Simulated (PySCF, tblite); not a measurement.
# C₄H₉N₂O+, a complex of two parts: infrared bands, interaction energy and NMR shifts

What infrared bands, interaction energy and NMR shifts should one expect for `C[NH3+]` with `c1cocn1`?

Computed with tblite 0.8.0 and PySCF 2.14.0; each step states its level. No surroundings beyond the atoms listed, unless a continuum is named. Atoms count from 0, parts from 1.

## 1. Starting point

16 atoms, charge 1, multiplicity 1; geometry: rigid parts in contact. Parts: 1 = atoms 0–7, `C[NH3+]`, charge 1; 2 = atoms 8–15, `c1cocn1`, charge 0.

## 2. Search for minima with GFN2-xTB

The job: settings as JSON, then the geometry in Å.

```
{"job": {"kind": "dock", "xc": "GFN2-xTB", "basis": "xTB"}, "charge": 1, "multiplicity": 1, "parts": [{"atoms": "0-7", "charge": 1, "multiplicity": 1}, {"atoms": "8-15", "charge": 0, "multiplicity": 1}]}
C      0.736331     0.003038     0.036352
N     -0.746405    -0.003138    -0.036753
H      1.059899    -0.096835     1.069944
H      1.126417     0.935781    -0.364819
H      1.142217    -0.824834    -0.540814
H     -1.121821    -0.883144     0.342107
H     -1.137305     0.778537     0.506508
H     -1.059332     0.090595    -1.012525
C     -0.684710    -3.479604    -1.095947
C     -0.294814    -4.669957    -1.622878
O      1.039062    -4.781373    -1.451359
C      1.395552    -3.653763    -0.828676
N      0.415951    -2.847355    -0.593388
H     -1.656613    -3.036695    -1.041403
H     -0.812552    -5.469303    -2.110049
H      2.424926    -3.497871    -0.576426
```

Level: GFN2-xTB search for minima from random contacts, gas phase.

The run is started by

```console
$ OMP_NUM_THREADS=1 python cluster_run.py task.json out
```

The driver reads the jobs from task.json and runs them one after another.

The log of the run:

```text
step      E/eV     max force
  0    -615.27685    0.732
  1    -615.28592    0.329
  2    -615.28870    0.229
  3    -615.29362    0.279
  4    -615.29905    0.333
  5    -615.30159    0.159
  6    -615.30336    0.132
  7    -615.30572    0.211
  8    -615.30892    0.303
  9    -615.31275    0.274
 10    -615.31712    0.171
 11    -615.32275    0.200
 12    -615.33134    0.456
 13    -615.34398    0.590
 14    -615.35883    0.497
 15    -615.37802    0.517
 16    -615.40729    0.597
 17    -615.45110    0.977
 18    -615.49485    1.353
 19    -615.51777    1.410
 20    -615.60028    1.180
 21    -615.62835    0.802
 22    -615.68215    0.531
 23    -615.70837    0.416
 24    -615.72412    0.347
 25    -615.73691    0.251
 26    -615.74613    0.261
 27    -615.75651    0.252
 28    -615.76500    0.241
 29    -615.77105    0.191
 30    -615.77543    0.170
 31    -615.77993    0.170
 32    -615.78524    0.177
 33    -615.79032    0.141
 34    -615.79453    0.170
 35    -615.79830    0.162
 36    -615.80161    0.157
 37    -615.80385    0.110
 38    -615.80513    0.102
 39    -615.80596    0.082
 40    -615.80670    0.076
 41    -615.80736    0.061
 42    -615.80789    0.049
 43    -615.80837    0.056
 44    -615.80897    0.069
 45    -615.80980    0.087
 46    -615.81091    0.117
 47    -615.81245    0.146
 48    -615.81481    0.193
 49    -615.81859    0.237
 50    -615.82427    0.290
 51    -615.83270    0.264
 52    -615.84132    0.345
 53    -615.84395    0.410
 54    -615.85655    0.400
 55    -615.86517    0.226
 56    -615.87275    0.181
 57    -615.88085    0.359
 58    -615.88484    0.115
 59    -615.88723    0.102
 60    -615.89000    0.161
 61    -615.89149    0.107
 62    -615.89276    0.095
 63    -615.89373    0.071
 64    -615.89455    0.087
 65    -615.89537    0.076
 66    -615.89602    0.072
 67    -615.89653    0.060
 68    -615.89702    0.049
 69    -615.89737    0.047
 70    -615.89759    0.041
 71    -615.89774    0.032
 72    -615.89785    0.029
 73    -615.89796    0.041
 74    -615.89810    0.047
 75    -615.89861    0.059
 76    -615.89913    0.061
 77    -615.90006    0.072
 78    -615.90092    0.088
 79    -615.90168    0.072
 80    -615.90229    0.068
 81    -615.90274    0.063
 82    -615.90298    0.053
 83    -615.90311    0.037
 84    -615.90323    0.031
 85    -615.90336    0.030
 86    -615.90347    0.027
 87    -615.90355    0.019
 88    -615.90359    0.016
 89    -615.90363    0.013

distinct minima (kcal/mol above the lowest): 0.00
binding energy -26.640 kcal/mol
```

Relaxation path:

```
step  energy from step 0 (eV)  largest force (eV/Å)
   0                   0.0000                0.7319
   3                  -0.0168                0.2786
   6                  -0.0265                0.1317
   9                  -0.0359                0.2735
  12                  -0.0545                0.4557
  15                  -0.1012                0.5165
  18                  -0.2180                1.3536
  21                  -0.3515                0.8027
  24                  -0.4473                0.3470
  27                  -0.4797                0.2520
  30                  -0.4986                0.1695
  33                  -0.5135                0.1410
  36                  -0.5248                0.1572
  39                  -0.5291                0.0823
  42                  -0.5310                0.0492
  45                  -0.5330                0.0868
  48                  -0.5380                0.1927
  51                  -0.5559                0.2636
  54                  -0.5797                0.4000
  57                  -0.6040                0.3590
  60                  -0.6132                0.1609
  63                  -0.6169                0.0703
  66                  -0.6192                0.0719
  69                  -0.6205                0.0469
  72                  -0.6210                0.0286
  75                  -0.6218                0.0587
  78                  -0.6241                0.0875
  81                  -0.6259                0.0635
  84                  -0.6264                0.0316
  87                  -0.6267                0.0194
  89                  -0.6268                0.0133
```

Close pairs (by a distance rule), those that changed most:

| bond | before (Å) | after (Å) | change (Å) |
| --- | --- | --- | --- |
| N1–H5 | 1.029 | 1.162 | +0.133 |
| O10–C11 | 1.337 | 1.313 | -0.023 |
| C11–N12 | 1.290 | 1.307 | +0.016 |
| C0–N1 | 1.485 | 1.475 | -0.010 |
| N1–H6 | 1.029 | 1.022 | -0.007 |
| N1–H7 | 1.029 | 1.022 | -0.007 |
| C9–O10 | 1.349 | 1.343 | -0.007 |
| C8–N12 | 1.365 | 1.370 | +0.005 |

Contacts between the parts in the structure taken on (a selection, picked against the atoms' radii; other short pairs can be missing):

```csv
atoms,distance (Å),kind (by distance and angle),angle (°)
H5···N12,1.44,hydrogen bond,179
```

## 3. Infrared spectrum: GFN2-xTB

The job: settings as JSON, then the geometry in Å.

```
{"job": {"kind": "ir", "xc": "GFN2-xTB", "basis": "xTB"}, "charge": 1, "multiplicity": 1, "parts": [{"atoms": "0-7", "charge": 1, "multiplicity": 1}, {"atoms": "8-15", "charge": 0, "multiplicity": 1}]}
C      0.891786     0.393868     0.153970
N     -0.367014    -0.275162    -0.224526
H      1.307306    -0.086002     1.036189
H      0.727435     1.447609     0.372320
H      1.605542     0.313007    -0.661928
H     -0.186985    -1.396288    -0.471385
H     -1.041805    -0.213585     0.540110
H     -0.772355     0.175589    -1.046875
C     -0.986965    -3.594296    -1.282180
C     -0.454655    -4.830566    -1.469603
O      0.836749    -4.781955    -1.104904
C      1.063241    -3.549500    -0.712308
N      0.005917    -2.786079    -0.794616
H     -1.980143    -3.238642    -1.455715
H     -0.858567    -5.754927    -1.828072
H      2.037314    -3.258992    -0.370603
```

With the program's defaults for keys left out, this is: GFN2-xTB harmonic vibrations, gas phase.

The log of the run:

```text
mode    cm-1     km/mol
  1       5.2      3.43
  2      68.0      0.38
  3      91.5      5.82
  4     162.7      4.09
  5     191.3      1.33
  6     333.8    254.78
  7     496.6      5.89
  8     624.0      2.08
  9     656.3     17.20
 10     803.1      1.28
 11     811.0     10.19
 12     833.2     12.24
 13     887.5     34.55
 14     918.3     32.24
 15     936.5      8.05
 16     984.4     92.92
 17    1048.4    101.98
 18    1064.3     13.83
 19    1070.6     68.45
 20    1135.2     60.36
 21    1155.6     39.50
 22    1181.1    163.31
 23    1220.3     10.53
 24    1232.4     19.59
 25    1314.1     33.33
 26    1400.8    243.11
 27    1406.8     92.59
 28    1418.1   2393.02
 29    1433.2    174.57
 30    1461.4     23.21
 31    1464.6     18.41
 32    1467.4     68.91
 33    1512.0   3082.02
 34    1533.1    551.35
 35    3049.8      1.75
 36    3068.4      2.62
 37    3072.3      1.09
 38    3178.4      8.09
 39    3192.2     10.65
 40    3210.8      0.11
 41    3334.6     19.17
 42    3335.9     42.53
```

The strongest bands and the atoms that carry them:

```
cm⁻¹  km/mol                                 atoms
 334   254.8                               N1 55 %
1401   243.1    H5 42 %, H2 13 %, H4 12 %, H3 12 %
1418  2393.0  H5 22 %, C11 16 %, C9 15 %, N12 13 %
1433   174.6             H5 43 %, H7 15 %, H6 11 %
1512  3082.0             H5 43 %, C8 17 %, C9 15 %
1533   551.4  C11 28 %, N12 24 %, C8 16 %, H5 14 %
```

Strongest bands of the parts alone (cm⁻¹, km/mol): part 1: 1366 (198), 3234 (108), 3234 (108); part 2: 1039 (46), 1453 (62), 1540 (41).

On forming the cluster at 298.15 K and 1 atm (harmonic, kcal/mol): zero-point energy -0.14, all enthalpy terms beyond the electronic energy -0.12, −TΔS +9.32.

## 4. Counterpoise and decomposition: PBE0-D3(BJ)/def2-SVPD

Settings changed since step 3:

```diff
@@ -1,2 +1,2 @@
-{"job": {"kind": "ir", "xc": "GFN2-xTB", "basis": "xTB"}, "charge": 1, "multiplicity": 1, "parts": [{"atoms": "0-7", "charge": 1, "multiplicity": 1}, {"atoms": "8-15", "charge": 0, "multiplicity": 1}]}
+{"job": {"kind": "inter", "xc": "PBE0", "basis": "def2-SVPD", "disp": "d3bj", "pairs": false}, "charge": 1, "multiplicity": 1, "parts": [{"atoms": "0-7", "charge": 1, "multiplicity": 1}, {"atoms": "8-15", "charge": 0, "multiplicity": 1}]}
 C      0.891786     0.393868     0.153970
```

Level: PBE0-D3(BJ)/def2-SVPD interaction energy, counterpoise and uncorrected, gas phase.

The log of the run:

```text
part 1, own basis, geometry of the cluster
coarse grid: 5872 points
cycle   1  E = -95.9977655289  dE =  2.395e-01  |g| = 2.270e-01  |ddm| = 2.941e+00
cycle   2  E = -96.0030828993  dE = -5.317e-03  |g| = 2.272e-01  |ddm| = 5.223e-01
cycle   3  E = -96.0141065870  dE = -1.102e-02  |g| = 3.851e-02  |ddm| = 2.031e-01
cycle   4  E = -96.0143965470  dE = -2.900e-04  |g| = 7.268e-03  |ddm| = 4.039e-02
cycle   5  E = -96.0144080201  dE = -1.147e-05  |g| = 2.818e-03  |ddm| = 9.939e-03
cycle   6  E = -96.0144099530  dE = -1.933e-06  |g| = 2.350e-04  |ddm| = 3.063e-03
final grid: 54432 points
cycle   7  E = -96.0226056790  dE = -1.632e-05  |g| = 5.807e-03  |ddm| = 3.292e-02
cycle   8  E = -96.0226037566  dE =  1.922e-06  |g| = 6.591e-03  |ddm| = 1.100e-02
cycle   9  E = -96.0226137438  dE = -9.987e-06  |g| = 4.730e-04  |ddm| = 5.563e-03
cycle  10  E = -96.0226137898  dE = -4.603e-08  |g| = 1.181e-04  |ddm| = 4.701e-04
cycle  11  E = -96.0226137927  dE = -2.884e-09  |g| = 1.485e-05  |ddm| = 1.132e-04
cycle  12  E = -96.0226137927  dE = -5.105e-11  |g| = 1.505e-06  |ddm| = 2.473e-05
converged SCF energy = -96.0226137927

part 2, own basis, geometry of the cluster
coarse grid: 7272 points
cycle   1  E = -245.5512699647  dE =  1.056e+00  |g| = 4.133e-01  |ddm| = 4.561e+00
cycle   2  E = -245.5164022705  dE =  3.487e-02  |g| = 5.930e-01  |ddm| = 2.017e+00
cycle   3  E = -245.5887526896  dE = -7.235e-02  |g| = 6.623e-02  |ddm| = 1.410e+00
cycle   4  E = -245.5891960914  dE = -4.434e-04  |g| = 4.917e-02  |ddm| = 1.489e-01
cycle   5  E = -245.5896793748  dE = -4.833e-04  |g| = 7.623e-03  |ddm| = 8.438e-02
cycle   6  E = -245.5896896752  dE = -1.030e-05  |g| = 3.243e-03  |ddm| = 1.406e-02
cycle   7  E = -245.5896922200  dE = -2.545e-06  |g| = 6.576e-04  |ddm| = 4.174e-03
final grid: 71944 points
cycle   8  E = -245.6269545767  dE = -1.213e-05  |g| = 8.829e-03  |ddm| = 5.885e-02
cycle   9  E = -245.6269218163  dE =  3.276e-05  |g| = 1.558e-02  |ddm| = 3.532e-02
cycle  10  E = -245.6269694369  dE = -4.762e-05  |g| = 1.747e-03  |ddm| = 2.278e-02
cycle  11  E = -245.6269701785  dE = -7.417e-07  |g| = 2.818e-04  |ddm| = 2.825e-03
cycle  12  E = -245.6269701935  dE = -1.498e-08  |g| = 9.111e-05  |ddm| = 7.508e-04
cycle  13  E = -245.6269701954  dE = -1.865e-09  |g| = 1.795e-05  |ddm| = 2.136e-04
cycle  14  E = -245.6269701954  dE = -5.218e-11  |g| = 7.798e-06  |ddm| = 3.451e-05
converged SCF energy = -245.6269701954

part 1, own basis, relaxed alone
coarse grid: 5872 points
cycle   1  E = -96.0118412468  dE =  2.801e-01  |g| = 2.122e-01  |ddm| = 2.961e+00
cycle   2  E = -96.0177388103  dE = -5.898e-03  |g| = 2.007e-01  |ddm| = 5.049e-01
cycle   3  E = -96.0263679826  dE = -8.629e-03  |g| = 3.725e-02  |ddm| = 1.862e-01
cycle   4  E = -96.0266316831  dE = -2.637e-04  |g| = 5.074e-03  |ddm| = 3.817e-02
cycle   5  E = -96.0266370628  dE = -5.380e-06  |g| = 2.113e-03  |ddm| = 7.688e-03
final grid: 54432 points
cycle   6  E = -96.0337959352  dE = -1.712e-05  |g| = 4.317e-03  |ddm| = 3.221e-02
cycle   7  E = -96.0337949995  dE =  9.357e-07  |g| = 4.889e-03  |ddm| = 7.781e-03
cycle   8  E = -96.0338001679  dE = -5.168e-06  |g| = 3.079e-04  |ddm| = 3.892e-03
cycle   9  E = -96.0338001868  dE = -1.892e-08  |g| = 1.081e-04  |ddm| = 3.612e-04
cycle  10  E = -96.0338001893  dE = -2.519e-09  |g| = 1.841e-05  |ddm| = 1.101e-04
cycle  11  E = -96.0338001894  dE = -7.893e-11  |g| = 5.947e-07  |ddm| = 2.686e-05
converged SCF energy = -96.0338001894

part 2, own basis, relaxed alone
coarse grid: 7272 points
cycle   1  E = -245.5521837602  dE =  1.043e+00  |g| = 4.123e-01  |ddm| = 4.532e+00
cycle   2  E = -245.5183368385  dE =  3.385e-02  |g| = 5.901e-01  |ddm| = 1.895e+00
cycle   3  E = -245.5893390435  dE = -7.100e-02  |g| = 5.753e-02  |ddm| = 1.295e+00
cycle   4  E = -245.5896771930  dE = -3.381e-04  |g| = 4.295e-02  |ddm| = 1.254e-01
cycle   5  E = -245.5900421261  dE = -3.649e-04  |g| = 8.398e-03  |ddm| = 7.320e-02
cycle   6  E = -245.5900551871  dE = -1.306e-05  |g| = 3.075e-03  |ddm| = 1.506e-02
cycle   7  E = -245.5900574627  dE = -2.276e-06  |g| = 6.839e-04  |ddm| = 4.148e-03
final grid: 71944 points
cycle   8  E = -245.6281176134  dE = -1.527e-05  |g| = 9.039e-03  |ddm| = 7.980e-02
cycle   9  E = -245.6280836371  dE =  3.398e-05  |g| = 1.595e-02  |ddm| = 3.072e-02
cycle  10  E = -245.6281330841  dE = -4.945e-05  |g| = 1.797e-03  |ddm| = 2.089e-02
cycle  11  E = -245.6281338616  dE = -7.776e-07  |g| = 3.065e-04  |ddm| = 2.827e-03
cycle  12  E = -245.6281338798  dE = -1.813e-08  |g| = 9.516e-05  |ddm| = 8.663e-04
cycle  13  E = -245.6281338818  dE = -2.040e-09  |g| = 1.660e-05  |ddm| = 2.055e-04
cycle  14  E = -245.6281338818  dE = -4.428e-11  |g| = 7.940e-06  |ddm| = 3.548e-05
converged SCF energy = -245.6281338818

cluster
final grid: 126376 points
cycle   1  E = -341.6932383482  dE = -6.007e-02  |g| = 2.015e-01  |ddm| = 3.459e+00
cycle   2  E = -341.6684487454  dE =  2.479e-02  |g| = 3.926e-01  |ddm| = 8.683e-01
cycle   3  E = -341.7039646323  dE = -3.552e-02  |g| = 2.858e-02  |ddm| = 4.734e-01
cycle   4  E = -341.7041270910  dE = -1.625e-04  |g| = 1.135e-02  |ddm| = 7.054e-02
cycle   5  E = -341.7041533294  dE = -2.624e-05  |g| = 4.034e-03  |ddm| = 1.766e-02
cycle   6  E = -341.7041564793  dE = -3.150e-06  |g| = 1.341e-03  |ddm| = 6.155e-03
cycle   7  E = -341.7041569365  dE = -4.571e-07  |g| = 2.834e-04  |ddm| = 2.120e-03
cycle   8  E = -341.7041569533  dE = -1.687e-08  |g| = 6.679e-05  |ddm| = 3.859e-04
cycle   9  E = -341.7041569543  dE = -9.641e-10  |g| = 2.141e-05  |ddm| = 1.025e-04
converged SCF energy = -341.7041569543

part 1 in the basis of the cluster
final grid: 126376 points
cycle   1  E = -96.0236082730  dE = -9.977e-04  |g| = 2.268e-03  |ddm| = 1.465e+00
cycle   2  E = -96.0236095154  dE = -1.242e-06  |g| = 8.752e-04  |ddm| = 5.974e-02
cycle   3  E = -96.0236095598  dE = -4.441e-08  |g| = 7.712e-04  |ddm| = 2.909e-03
cycle   4  E = -96.0236096837  dE = -1.240e-07  |g| = 4.886e-05  |ddm| = 7.635e-04
cycle   5  E = -96.0236096843  dE = -5.173e-10  |g| = 1.160e-05  |ddm| = 7.128e-05
converged SCF energy = -96.0236096843

part 2 in the basis of the cluster
final grid: 126376 points
cycle   1  E = -245.6288780235  dE = -1.907e-03  |g| = 4.840e-03  |ddm| = 2.874e+00
cycle   2  E = -245.6288841625  dE = -6.139e-06  |g| = 3.618e-03  |ddm| = 1.014e-01
cycle   3  E = -245.6288859675  dE = -1.805e-06  |g| = 2.258e-03  |ddm| = 8.594e-03
cycle   4  E = -245.6288870096  dE = -1.042e-06  |g| = 6.870e-04  |ddm| = 4.242e-03
cycle   5  E = -245.6288871064  dE = -9.680e-08  |g| = 1.882e-04  |ddm| = 1.051e-03
cycle   6  E = -245.6288871136  dE = -7.211e-09  |g| = 4.274e-05  |ddm| = 2.792e-04
cycle   7  E = -245.6288871141  dE = -4.135e-10  |g| = 3.992e-06  |ddm| = 5.921e-05
converged SCF energy = -245.6288871141

Interaction energy (kcal/mol)
  counterpoise      -33.994
  uncorrected       -35.823
  dispersion part    -1.577
  deformation         7.739
  binding           -26.255

Decomposition of the uncorrected value (kcal/mol)
  electrostatic     -40.333
  Pauli              50.636
  orbital           -44.549
  dispersion         -1.577

Charge of each part in the cluster: 0.848 0.152
```

Wall time 52 s (1 thread of Arm Neoverse V2, shared host); peak memory 0.63 GiB.

Contacts at this geometry (a selection, picked against the atoms' radii; other short pairs can be missing):

| atoms | distance (Å) | kind (by distance and angle) | angle (°) |
| --- | --- | --- | --- |
| H5···N12 | 1.44 | hydrogen bond | 179 |

The decomposition goes in steps from the parts' own densities: electrostatics between them unchanged, then the rise on making their orbitals orthogonal (called Pauli here; it holds the exchange-correlation between the parts too, so it can be small or negative at long range), then orbital relaxation, then the dispersion term. Charges of the parts share the cluster's density out in proportion to the parts' own densities.

The SCF energies in the log hold no dispersion term; the tabulated energies do.

The parts:

```csv
part,SMILES,deformation (kcal/mol),HOMO alone (eV),charge in the cluster (e)
1,C[NH3+],7.02,-17.27,0.848
2,c1cocn1,0.72,-7.39,0.152
```

0.43 electrons are displaced on forming the cluster; the change lies nearest to N1, N12 about 13 % each; H5 13 %; O10 7 %; C9, C11 about 6 % each.

(Part 1 of 2 ends here.)
